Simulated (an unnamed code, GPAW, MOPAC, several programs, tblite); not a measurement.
# ZrS2 (2H monolayer) from semi-empirical methods to plane-wave DFT

A free-standing 2H monolayer of ZrS2, relaxed with r2SCAN in the unnamed code, was computed with several methods. In-plane lattice: a = 3.578 Å, b = 3.578 Å, γ = 120.0°; thickness between the outer nuclei 3.13 Å. Around Zr lie 6 S at 2.59 Å; around S lie 3 Zr at 2.59 Å. Computed, not measured; no magnetism was allowed, and whether the structure is a known phase isn't checked.

```
CELL_PARAMETERS angstrom
3.57777 0.00000 0.00000
-1.78889 3.09844 0.00000
0.00000 0.00000 30.93155
ATOMIC_POSITIONS crystal
Zr 0.33333 0.66667 0.29097
S 0.66667 0.33333 0.34150
S 0.66667 0.33333 0.24043
```
Two periodic directions, a and b.

Gaps and times are for a single point on this cell. Times are rough, from shared hosts (Arm Neoverse V2), and each method has its own mesh and cell size. PM7 (MOPAC) and PM6 (MOPAC): levels, charges or heat of formation failed a check of plausibility, so no values are given. PM6 (MOPAC), PM7 (MOPAC), GFN1-xTB (tblite), GFN2-xTB (tblite) treat a cluster of cells at its zone centre, which samples few k points: where these miss a band edge, the gap comes out too large for that reason alone. Gaps from k meshes are read at a limited set of points (mesh, symmetry points, PBE's band edges), so each method's own least gap may be somewhat smaller. xTB and the PM methods were fitted mostly to molecules, and can miss a solid's gap by electronvolts. Minimal bases can be far off for gaps. GLLB-SC's gap includes the derivative discontinuity. d marks a direct gap, i an indirect one (no mark: not told apart), a dash a value that wasn't computed or didn't pass its checks.

| method | kind | gap (eV) | atoms computed | processor time |
| --- | --- | --- | --- | --- |
| GFN1-xTB (tblite) | tight binding | 1.11 | 27 | – |
| GFN2-xTB (tblite) | tight binding | 0.91 | 27 | – |
| light PBE (260 eV and a coarse mesh) | light plane-wave | 0.96 i | 3 | 3.6 s |
| PBE/single zeta (GPAW) | small basis | 0.57 i | 3 | – |
| PM7 (MOPAC) | semi-empirical | – | 27 | – |
| PBE | semilocal | 0.96 i | 3 | 13 s |
| r2SCAN | semilocal | 1.27 i | 3 | 34 s |
| GLLB-SC (GPAW) | model potential | 2.14 | 3 | – |
| PM6 (MOPAC) | semi-empirical | – | 27 | – |

Against r2SCAN (1.27 eV) and with closed or daggered gaps left aside, the nearest gap at the points sampled is that of GFN1-xTB (tblite) (-0.16 eV) and the farthest that of GLLB-SC (GPAW) (+0.87 eV). r2SCAN is only a yardstick of convenience: semilocal gaps usually lie below measured ones, which GLLB-SC and hybrids aim to mend.
